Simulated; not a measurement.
# C2H4B2O: the cost of one run

Computed with an electronic-structure code through its Python package. Level of theory: B3LYP/def2-SVPD.

## 1. The structure

Bond lengths: B1–C2 1.577 Å, C2–C3 1.233 Å, C3–B4 1.464 Å, B4–O5 1.457 Å, B1–H6 1.168 Å, B1–H7 1.175 Å, B4–H8 1.217 Å, O5–H9 0.986 Å. Angles: B1–C2–C3 178.6°, C2–B1–H6 117.4°, C2–B1–H7 119.6°, H6–B1–H7 122.9°, C2–C3–B4 176.2°, C3–B4–O5 125.3°, C3–B4–H8 117.5°, O5–B4–H8 117.0°, B4–O5–H9 99.7°.

The script reads c2h4b2o.xyz:

```xyz
9

B     1.36550   -0.10860    2.12260
C     0.38860   -0.04040    0.88710
C    -0.36710   -0.01540   -0.08710
B    -1.18470    0.01990   -1.30060
O    -0.77390   -0.47750   -2.60650
H     0.91640   -0.45540    3.14310
H     2.47280    0.26840    2.00760
H    -2.33130    0.41260   -1.19450
H    -0.39790    0.35020   -2.98890
```

## 2. The code

c2h4b2o_ip.py

```python
'''Vertical ionisation energy and electron affinity of C2H4B2O.'''

import logging
import sys

import dft as az

logging.basicConfig(stream=sys.stdout, format='%(levelname)s %(message)s')
log = logging.getLogger('dft_job')
log.setLevel(logging.INFO)

BASIS = 'def2-SVPD'
FUNCTIONAL = 'b3lyp'


def single_point(molecule, charge=0, unpaired=0):
    calc = (
        molecule.calculation()
        .basis(gaussian=BASIS)  # the orbital basis, by name
        .functional(FUNCTIONAL)
    )
    if charge:
        calc = calc.charge(charge)
    if unpaired:
        calc = calc.spin('collinear', total=unpaired)
    report = calc.run().report
    if report['published_state_doubts']:
        print('  doubts:', report['published_state_doubts'])
    return report['free_energy_ev']


def main() -> None:
    molecule = az.Crystal.molecule_from_extxyz('c2h4b2o.xyz')

    # total-energy differences at one geometry
    parent = single_point(molecule, 0, 0)
    cation = single_point(molecule, 1, 1)
    log.info(f'E(N)   = {parent:.5f} eV')
    log.info(f'E(N-1) = {cation:.5f} eV  (1 unpaired)')
    log.info(f'vertical ionisation energy {cation - parent:.3f} eV')
    anion = single_point(molecule, -1, 1)
    log.info(f'E(N+1) = {anion:.5f} eV  (1 unpaired)')
    log.info(f'vertical electron affinity {parent - anion:.3f} eV' + ('' if anion < parent else ' (unbound in this basis)'))
    log.info(f'fundamental gap IP - EA = {cation + anion - 2 * parent:.3f} eV')


if __name__ == '__main__':
    main()
```

## 3. The calls as engine input

The package turns the script's settings into the engine's input (first run):

```yaml
crystal:
  periodic: [false, false, false]
  atoms:
    - { symbol: B, position_ang: [1.3655, -0.1086, 2.1226] }
    - { symbol: C, position_ang: [0.3886, -0.0404, 0.8871] }
    - { symbol: C, position_ang: [-0.3671, -0.0154, -0.0871] }
    - { symbol: B, position_ang: [-1.1847, 0.0199, -1.3006] }
    - { symbol: O, position_ang: [-0.7739, -0.4775, -2.6065] }
    - { symbol: H, position_ang: [0.9164, -0.4554, 3.1431] }
    - { symbol: H, position_ang: [2.4728, 0.2684, 2.0076] }
    - { symbol: H, position_ang: [-2.3313, 0.4126, -1.1945] }
    - { symbol: H, position_ang: [-0.3979, 0.3502, -2.9889] }
basis:
  gaussian:
    orbitals: def2-SVPD
hamiltonian:
  xc: b3lyp
```

## 4. Launch

Started as:

```bash
python c2h4b2o_ip.py
```

Q: Estimate wall time and peak memory on 1 thread of Arm Neoverse V2, shared host.

About 24 s, with a peak of 0.36 GiB.
